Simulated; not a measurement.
# C3H9B: atomisation energy from a Python script

How much energy holds C3H9B together? The task is an atomisation energy, for C3H9B. SMILES: CB(C)C.

Computed with the Python package of the program. Level of theory: CAM-B3LYP/def2-SVPD.

### Step 1. Starting point

Bond lengths: C1–B2 1.592 Å, B2–C3 1.590 Å, B2–C4 1.593 Å, C1–H5 1.110 Å, C1–H6 1.110 Å, C1–H7 1.110 Å, C3–H8 1.110 Å, C3–H9 1.110 Å, C3–H10 1.110 Å, C4–H11 1.110 Å, C4–H12 1.110 Å, C4–H13 1.109 Å. Angles (14 of 21 angles, heavy atoms first): C1–B2–C3 119.3°, C1–B2–C4 120.8°, C3–B2–C4 119.8°, B2–C1–H5 109.4°, B2–C1–H6 109.4°, B2–C1–H7 110.7°, B2–C3–H8 109.5°, B2–C3–H9 110.3°, B2–C3–H10 109.5°, B2–C4–H11 109.4°, B2–C4–H12 109.4°, B2–C4–H13 110.7°, H5–C1–H6 109.3°, H5–C1–H7 109.0°.

c3h9b.xyz, read by the script:

```xyz
13

C    -0.38610    1.52060    0.27970
B    -0.00850   -0.00050   -0.00080
C     1.51900   -0.44260    0.02860
C    -1.13980   -1.07850   -0.30890
H     0.10520    2.16750   -0.47610
H    -0.03300    1.80730    1.29170
H    -1.48430    1.66840    0.22390
H     2.08370    0.12770   -0.73750
H     1.60930   -1.52780   -0.18550
H     1.94540   -0.23270    1.03120
H    -0.96410   -1.52050   -1.31130
H    -1.10240   -1.88070    0.45670
H    -2.14440   -0.60800   -0.29160
```

### Step 2. The script

Contents of tae.py:

```python
"""Atomisation energy of C3H9B at the given geometry."""

from collections import Counter
import logging
import sys

import dft as az

logging.basicConfig(stream=sys.stdout, format="%(levelname)s %(message)s")
log = logging.getLogger("c3h9b")
log.setLevel(logging.INFO)


def energy(molecule, charge=0, unpaired=0):
    calc = molecule.calculation().basis(gaussian="def2-SVPD").functional("cam_b3lyp")
    if charge:
        calc = calc.charge(charge)
    if unpaired:
        calc = calc.spin("collinear", total=unpaired)
    report = calc.run().report
    if report["published_state_doubts"]:
        print("  doubts:", report["published_state_doubts"])
    return report["free_energy_ev"]

geometry = az.Crystal.molecule_from_extxyz("c3h9b.xyz")

# Hund ground states
unpaired = {"C": 2, "B": 1, "H": 1}
counts = Counter(site.symbol for site in geometry.cartesian_sites)
atom_energy = {s: energy(az.Crystal.molecule().atom(s, (0, 0, 0)), 0, unpaired[s]) for s in counts}
whole = energy(geometry, 0, 0)
for s, e in atom_energy.items():
    log.info(f"{s:2s} x{counts[s]}  {e:14.5f} eV")
log.info(f"C3H9B: {whole:.5f} eV")
split = sum(counts[s] * e for s, e in atom_energy.items()) - whole
log.info(f"atomisation energy (no zero-point term): {96.485332 * split:.1f} kJ/mol, {split / sum(counts.values()):.3f} eV an atom")
```

### Step 3. The run

Started as:

```
python tae.py
```

Output:

```text
INFO C  x3     -1028.38616 eV
INFO B  x1      -669.72712 eV
INFO H  x9       -13.54842 eV
INFO C3H9B: -3929.42235 eV
INFO atomisation energy (no zero-point term): 5075.2 kJ/mol, 4.046 eV an atom
```

Wall time 5.4 s (1 thread of Arm Neoverse V2, shared host); peak memory 0.35 GiB.

### Step 4. Run by run

From the records of these 4 runs:

| run | system | unpaired or total moment | energy (eV) | <S²> | SCF cycles | CPU time (s) |
| --- | --- | --- | --- | --- | --- | --- |
| 1 | C | 2 | -1028.3862 | 2.00 | 11 | 0.15 |
| 2 | B | 1 | -669.7271 | 0.75 | 12 | 0.18 |
| 3 | H | 1 | -13.5484 | 0.75 | 8 | 0.07 |
| 4 | C3H9B | not set | -3929.4224 | 0.00 | 13 | 4.6 |

Totals carry meaning only in balanced differences at one level of theory.

### Step 5. Results

| quantity | value |
| --- | --- |
| atomisation energy, no zero point | 5075.2 kJ/mol |
| runs compared | 4 |

Zero-point motion and spin-orbit terms of the atoms are left out, and both would lower it. 5075.2 kJ/mol from the electronic energies, without the zero-point term. Caveats:
- Total energies depend on the basis set; only differences at equal settings carry meaning.
- The geometry is a force-field or estimated start, not a minimum of this method, and the basis set is short of its limit. All parts are taken at fixed geometry, without zero-point energy.
